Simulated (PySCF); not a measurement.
# B: the SCF solver's settings

The same problem is solved with other solver options, one edit a run.

Computed with PySCF 2.14.0. Level: each script names its method and basis.

1 further run of the same task is left out (it didn't finish).

## Step 1: The atom

B: 1 atom, charge 0, spin multiplicity 2.

## Step 2: Base script

input.py

```python
from pyscf import gto, scf, mp

mol = gto.M(
    atom='B 0 0 0',
    basis='cc-pcvtz',
    charge=0,
    spin=1,
    verbose=3,
)
mf = scf.UHF(mol)
mf.kernel()
mp.MP2(mf).kernel()
mf.dip_moment()
print('orbital energies (hartree):', [e[max(0, n-3):n+3].round(4) for e, n in zip(mf.mo_energy, mol.nelec)])
```

On the command line:

```
$ python input.py
```

Its log is not repeated here.

In short: E(SCF) = -24.532094 Eh, E(MP2) − E(SCF) = -0.08825 Eh, ⟨S²⟩ = 0.761.

## Step 3: Second-order solver on

Variant 1 changes second-order solver: off → on.

input.py: that of step 2 with these lines changed.

```diff
@@ -10,2 +10,3 @@
 mf = scf.UHF(mol)
+mf = mf.newton()
 mf.kernel()
```

On the command line:

```
$ python input.py
```

What it wrote:

```text
WARN: HOMO 0.0270113560320846 >= LUMO 0.0270113560320846

converged SCF energy = -24.5320937091848  <S^2> = 0.7605149  2S+1 = 2.0104874
E(UMP2) = -24.6203479594034  E_corr = -0.0882542502186632
E(SCS-UMP2) = -24.6333448932088  E_corr = -0.101251184024017
Dipole moment(X, Y, Z, Debye):  0.00000, -0.00000,  0.00000
orbital energies (hartree): [array([-7.7006, -0.5448, -0.3181,  0.0465,  0.0465,  0.2827]), array([-7.6857, -0.4461,  0.0571,  0.0571,  0.0989])]
```

Run time: 1.1 s. Hardware: 1 thread, shared host.

Outcome: E(SCF) = -24.532094 Eh (no change), E(MP2) − E(SCF) = -0.08825 Eh, ⟨S²⟩ = 0.761.

## Step 4: Smearing width 0.05 hartree

Variant 2 changes smearing width: none → 0.05 hartree; step after the SCF: mp2 → none.

input.py: that of step 2 with these lines changed.

```diff
@@ -1,2 +1,2 @@
-from pyscf import gto, scf, mp
+from pyscf import gto, scf
 
@@ -10,4 +10,4 @@
 mf = scf.UHF(mol)
+mf = scf.addons.smearing_(mf, sigma=0.05, method='fermi')
 mf.kernel()
-mp.MP2(mf).kernel()
 mf.dip_moment()
```

On the command line:

```
$ python input.py
```

What it wrote:

```text
converged SCF energy = -24.3770974382997  <S^2> = 1.0658141e-14  2S+1 = 1
Dipole moment(X, Y, Z, Debye):  0.00000, -0.00000,  0.00000
orbital energies (hartree): [array([-7.7755, -0.5343, -0.0177, -0.0177, -0.0177,  0.2822]), array([-7.7755, -0.5343, -0.0177, -0.0177, -0.0177])]
```

It took 1.1 s on 1 thread, shared host.

Result: E(SCF) = -24.377097 Eh, ⟨S²⟩ = 0.000.

Smearing with one chemical potential does not keep the typed spin. The energy is that at the smeared occupations, without the entropy term. Smearing with one chemical potential need not keep the typed spin, and ⟨S²⟩ has no meaning at fractional occupations. Both spins end with the same levels: the smearing has lost the typed open shell.

## Step 5: Convergence threshold 1e-16 hartree

Variant 3 changes convergence threshold: default → 1e-16 hartree.

input.py: that of step 2 with these lines changed.

```diff
@@ -10,2 +10,3 @@
 mf = scf.UHF(mol)
+mf.conv_tol = 1e-16
 mf.kernel()
```

On the command line:

```
$ python input.py
```

What it wrote:

```text
WARN: HOMO 0.0270113560320846 >= LUMO 0.0270113560320846

converged SCF energy = -24.5320937091938  <S^2> = 0.76051489  2S+1 = 2.0104874
E(UMP2) = -24.6203479226993  E_corr = -0.0882542135054747
E(SCS-UMP2) = -24.6333448543208  E_corr = -0.101251145126914
Dipole moment(X, Y, Z, Debye): -0.00000, -0.00000, -0.00000
orbital energies (hartree): [array([-7.7006, -0.5448, -0.3181,  0.0465,  0.0465,  0.2827]), array([-7.6857, -0.4461,  0.0571,  0.0571,  0.0989])]
```

Wall time 1.4 s (1 thread, shared host).

Result: E(SCF) = -24.532094 Eh (no change), E(MP2) − E(SCF) = -0.08825 Eh, ⟨S²⟩ = 0.761.

## Step 6: Convergence threshold 1e-07 hartree

Variant 4 changes convergence threshold: default → 1e-07 hartree.

input.py: that of step 2 with these lines changed.

```diff
@@ -10,2 +10,3 @@
 mf = scf.UHF(mol)
+mf.conv_tol = 1e-07
 mf.kernel()
```

On the command line:

```
$ python input.py
```

What it wrote:

```text
WARN: HOMO 0.0270113560320846 >= LUMO 0.0270113560320846

converged SCF energy = -24.5320937091595  <S^2> = 0.76051339  2S+1 = 2.0104859
E(UMP2) = -24.620348039931  E_corr = -0.0882543307714444
E(SCS-UMP2) = -24.6333449815122  E_corr = -0.101251272352672
Dipole moment(X, Y, Z, Debye):  0.00000, -0.00000,  0.00000
orbital energies (hartree): [array([-7.7006, -0.5448, -0.3181,  0.0465,  0.0465,  0.2827]), array([-7.6857, -0.4461,  0.0571,  0.0571,  0.0989])]
```

Run time: 1.1 s. Hardware: 1 thread, shared host.

Result: E(SCF) = -24.532094 Eh (no change), E(MP2) − E(SCF) = -0.08825 Eh, ⟨S²⟩ = 0.761.

## Step 7: Comparison

```csv
run,E(SCF) (hartree),from base (eV),"gap, α spin (eV)",after the SCF
base,-24.532094,0,9.92,MP2 correlation -2.402 eV
second-order solver on,-24.532094,0.0000,9.92,MP2 correlation -2.402 eV
smearing width 0.05 hartree,-24.377097,not comparable,n/a,n/a
convergence threshold 1e-16 hartree,-24.532094,0.0000,9.92,MP2 correlation -2.402 eV
convergence threshold 1e-07 hartree,-24.532094,0.0000,9.92,MP2 correlation -2.402 eV
```

Wall time on 1 thread, shared host, start-up included: base 1 s; second-order solver on 1.1 s; smearing width 0.05 hartree 1.1 s; convergence threshold 1e-16 hartree 1.4 s; convergence threshold 1e-07 hartree 1.1 s.

No change of the SCF energy comes from second-order solver on or convergence threshold 1e-16 hartree or convergence threshold 1e-07 hartree.
